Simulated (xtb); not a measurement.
# quartet C2H5O2Sn, step by step

We compute a geometry optimisation (quartet C2H5O2Sn, GFN1-xTB), then the harmonic vibrations (quartet C2H5O2Sn, GFN1-xTB) of C2H5O2Sn. 

The results are computed with xtb 6.7.1.

4 further runs of the same task are left out: 1 that didn't finish, 3 set aside as unsound or not needed.

**1. The structure to begin with**

C2H5O2Sn: 10 atoms, total charge 0, spin state quartet. SMILES of the parent species: `CC(=O)[O][SnH2]`. Geometry: a rough force-field guess. This is one conformer, not always the lowest. That shape belongs to the parent species and isn't relaxed for this state. The run starts from this shape.

Bond lengths: C1–C2 1.529 Å, C2–O3 1.273 Å, C2–O4 1.414 Å, O4–Sn5 1.989 Å, C1–H6 1.125 Å, C1–H7 1.069 Å, C1–H8 1.095 Å, Sn5–H9 1.812 Å, Sn5–H10 1.728 Å. Some angles: C1–C2–O3 119.6°, C1–C2–O4 120.2°, O3–C2–O4 119.9°, C2–O4–Sn5 122.2°, C2–C1–H6 105.7°, C2–C1–H7 109.9°, C2–C1–H8 105.7°, O4–Sn5–H9 108.1°, O4–Sn5–H10 107.9°, H6–C1–H7 113.3°.

**2. A geometry optimisation at GFN1-xTB (GBSA ch2cl2) (run 1)**

Input file start.xyz:

```xyz
10
start
C     -0.36910000    -1.88700000     0.29800000
C     -0.23510000    -0.49410000    -0.31740000
O     -0.20190000    -0.36760000    -1.58330000
O     -0.00670000     0.62940000     0.51030000
Sn     0.20170000     2.46500000    -0.22650000
H     -0.84160000    -1.73080000     1.30650000
H      0.58960000    -2.35670000     0.34930000
H     -1.07460000    -2.42740000    -0.34210000
H      0.36220000     3.61570000     1.16390000
H      1.65870000     2.50230000    -1.15570000
```

On the command line:

```
xtb start.xyz --gfn 1 --gbsa ch2cl2 --cma --uhf 3 --opt vtight > out.txt
```

The log of the run:

```text
* xtb version 6.7.1
[...]
      * Solvation model:               GBSA
        Solvent                        ch2cl2
[...]
        Solvent mass                       8.4930E+01 g/mol
[...]
          :  # basis functions                  36          :
[...]
          :  # electrons                        29          :
[...]
          :  Hamiltonian                  GFN1-xTB          :
[...]
          :  net charge                          0          :
          :  unpaired electrons                  3          :
[...]
   *** convergence criteria satisfied after 16 iterations ***
[...]
   *** GEOMETRY OPTIMIZATION CONVERGED AFTER 91 ITERATIONS ***
[...]
   *** convergence criteria satisfied after 3 iterations ***
[...]
         ::                     SUMMARY                     ::
         :::::::::::::::::::::::::::::::::::::::::::::::::::::
         :: total energy             -18.627172025833 Eh    ::
         :: w/o Gsasa/hb/shift       -18.623240345485 Eh    ::
         :: gradient norm              0.000026390946 Eh/a0 ::
         :: HOMO-LUMO gap              1.947011852715 eV    ::
         ::.................................................::
         :: SCC energy               -18.725958465637 Eh    ::
         :: -> electrostatic           0.105577625286 Eh    ::
         :: -> Gsolv                  -0.022924909691 Eh    ::
         ::    -> Gelec               -0.018993229343 Eh    ::
         ::    -> Gsasa               -0.007477556978 Eh    ::
         ::    -> Ghb                  0.000000000000 Eh    ::
         ::    -> Gshift               0.003545876630 Eh    ::
         :: repulsion energy           0.102018360942 Eh    ::
         :: dispersion energy         -0.003231921138 Eh    ::
         :: halogen bond corr.         0.000000000000 Eh    ::
[...]
        16        1.0000           -0.2979965              -8.1089 (HOMO)
        17                         -0.2264451              -6.1619 (LUMO)
[...]
     #   Z sym  total        # sym  WBO       # sym  WBO       # sym  WBO
 ---------------------------------------------------------------------------
     1   6      3.806 --     8      0.988     7      0.980     6      0.971
                             2      0.631     3      0.166
     2   6      3.387 --     3      1.457     4      1.147     1      0.631
                             5      0.107
     3   8      1.870 --     2      1.457     1      0.166     4      0.142
     4   8      2.194 --     2      1.147     5      0.782     3      0.142
     5  50      2.389 --     4      0.782    10      0.722     9      0.714
                             2      0.107
     6   1      1.019 --     1      0.971
     7   1      1.007 --     1      0.980
     8   1      1.017 --     1      0.988
     9   1      0.937 --     5      0.714    10      0.171
    10   1      0.942 --     5      0.722     9      0.171
[...]
          | TOTAL ENERGY              -18.627172025833 Eh   |
          | GRADIENT NORM               0.000026390946 Eh/α |
          | HOMO-LUMO GAP               1.947011852715 eV   |
           -------------------------------------------------
[...]
```

Standard error:

```text
normal termination of xtb
```

It took 0.85 s on 1 thread of Arm Neoverse N1, shared host.

Steps, from the record of the run:

```
step  energy from the first frame kept (eV)
   0                                 0.0000
   4                                -0.7861
   8                                -0.9545
  12                                -1.0376
  16                                -1.0934
  20                                -1.1176
  24                                -1.1281
  28                                -1.1338
  32                                -1.1436
  36                                -1.1533
  40                                -1.1609
  44                                -1.1646
  48                                -1.1664
  52                                -1.1674
  56                                -1.1679
  60                                -1.1683
  64                                -1.1686
  68                                -1.1687
  72                                -1.1688
  76                                -1.1689
  80                                -1.1689
  84                                -1.1690
  88                                -1.1690
  90                                -1.1690
```

After the run. Bond lengths: C1–C2 1.644 Å, C2–O3 1.281 Å, C2–O4 1.321 Å, O4–Sn5 2.078 Å, C1–H6 1.083 Å, C1–H7 1.086 Å, C1–H8 1.082 Å, Sn5–H9 1.770 Å, Sn5–H10 1.769 Å. Some angles: C1–C2–O3 103.7°, C1–C2–O4 106.6°, O3–C2–O4 127.4°, C2–O4–Sn5 151.4°, C2–C1–H6 103.1°, C2–C1–H7 107.7°, C2–C1–H8 107.7°, O4–Sn5–H9 83.9°, O4–Sn5–H10 89.7°, H6–C1–H7 112.3°.

**3. Multiplicity 4: vibrational wavenumbers at GFN1-xTB (GBSA ch2cl2) (run 2)**

Input file detailed.inp:

```
$chrg 0
$spin 3
$end
```

Input file start.xyz:

```xyz
10
start
C     -1.380585     0.387994    -0.014004
C     -0.226241     0.741621     1.102540
O     -0.443700     1.972247     1.383907
O      0.899011     0.205967     0.664053
Sn     2.404542     0.034403    -0.757938
H     -1.393192    -0.694731    -0.020467
H     -1.058806     0.802828    -0.964887
H     -2.312859     0.815569     0.330484
H      3.327950    -0.663117     0.580700
H      1.492408    -1.254581    -1.555338
```

On the command line:

```
xtb start.xyz --hess --cma -I detailed.inp --gfn1 --gbsa ch2cl2 | tee run.log
```

The log of the run (excerpt; [...] marks lines left out):

```text
* xtb version 6.7.1
[...]
[WARNING] Please study the warnings concerning your input carefully
-1- prog_main_parseArguments: The use of '--gfn1' is discouraged, please use '--gfn 1' next time
########################################################################
[...]
      * Solvation model:               GBSA
        Solvent                        ch2cl2
[...]
        Solvent mass                       8.4930E+01 g/mol
[...]
          :  # basis functions                  36          :
[...]
          :  # electrons                        29          :
[...]
          :  Hamiltonian                  GFN1-xTB          :
[...]
          :  net charge                          0          :
          :  unpaired electrons                  3          :
[...]
   *** convergence criteria satisfied after 10 iterations ***
[...]
         ::                     SUMMARY                     ::
         :::::::::::::::::::::::::::::::::::::::::::::::::::::
         :: total energy             -18.627175791027 Eh    ::
         :: w/o Gsasa/hb/shift       -18.623240344306 Eh    ::
         :: gradient norm              0.000152670843 Eh/a0 ::
         :: HOMO-LUMO gap              1.947009555852 eV    ::
         ::.................................................::
         :: SCC energy               -18.725962165786 Eh    ::
         :: -> electrostatic           0.105577563025 Eh    ::
         :: -> Gsolv                  -0.022928702571 Eh    ::
         ::    -> Gelec               -0.018993255850 Eh    ::
         ::    -> Gsasa               -0.007481323350 Eh    ::
         ::    -> Ghb                  0.000000000000 Eh    ::
         ::    -> Gshift               0.003545876630 Eh    ::
         :: repulsion energy           0.102018295915 Eh    ::
         :: dispersion energy         -0.003231921155 Eh    ::
         :: halogen bond corr.         0.000000000000 Eh    ::
[...]
        16        1.0000           -0.2979965              -8.1089 (HOMO)
        17                         -0.2264450              -6.1619 (LUMO)
[...]
          | TOTAL ENERGY              -18.627175790765 Eh   |
          | TOTAL ENTHALPY            -18.561536948968 Eh   |
          | TOTAL FREE ENERGY         -18.604648095057 Eh   |
          | GRADIENT NORM               0.000152748547 Eh/α |
[...]
```

Standard error:

```text
normal termination of xtb
```

Wall time 0.57 s (1 thread of Arm Neoverse N1, shared host).

**4. Summary of results**

| quantity | value |
| --- | --- |
| run 1, GFN1-xTB: total energy at the end | -18.62717 Eh |
| run 1, GFN1-xTB: dipole moment | 7.44 D |
| run 1, GFN1-xTB: HOMO energy (partly filled) | -8.11 eV |
| run 1, GFN1-xTB: LUMO energy | -6.16 eV |
| run 1, GFN1-xTB: dispersion energy | -8.49 kJ/mol |
| run 1, GFN1-xTB: solvent term in the energy | -60.2 kJ/mol |
| multiplicity 4: total energy | -18.62718 Eh |
| multiplicity 4: dipole moment | 7.44 D |
| multiplicity 4: HOMO energy (partly filled) | -8.11 eV |
| multiplicity 4: LUMO energy | -6.16 eV |
| multiplicity 4: dispersion energy | -8.49 kJ/mol |
| multiplicity 4: solvent term in the energy | -60.2 kJ/mol |
| multiplicity 4: lowest harmonic wavenumber | 52 cm⁻¹ |
| multiplicity 4: highest harmonic wavenumber | 3155 cm⁻¹ |
| multiplicity 4: zero-point energy | 148.5 kJ/mol |

What this shows: The optimisation (run 1, GFN1-xTB) took 91 steps and changed the energy by -1.169 eV. All 24 modes (multiplicity 4) are real, so the shape is a minimum at this level.
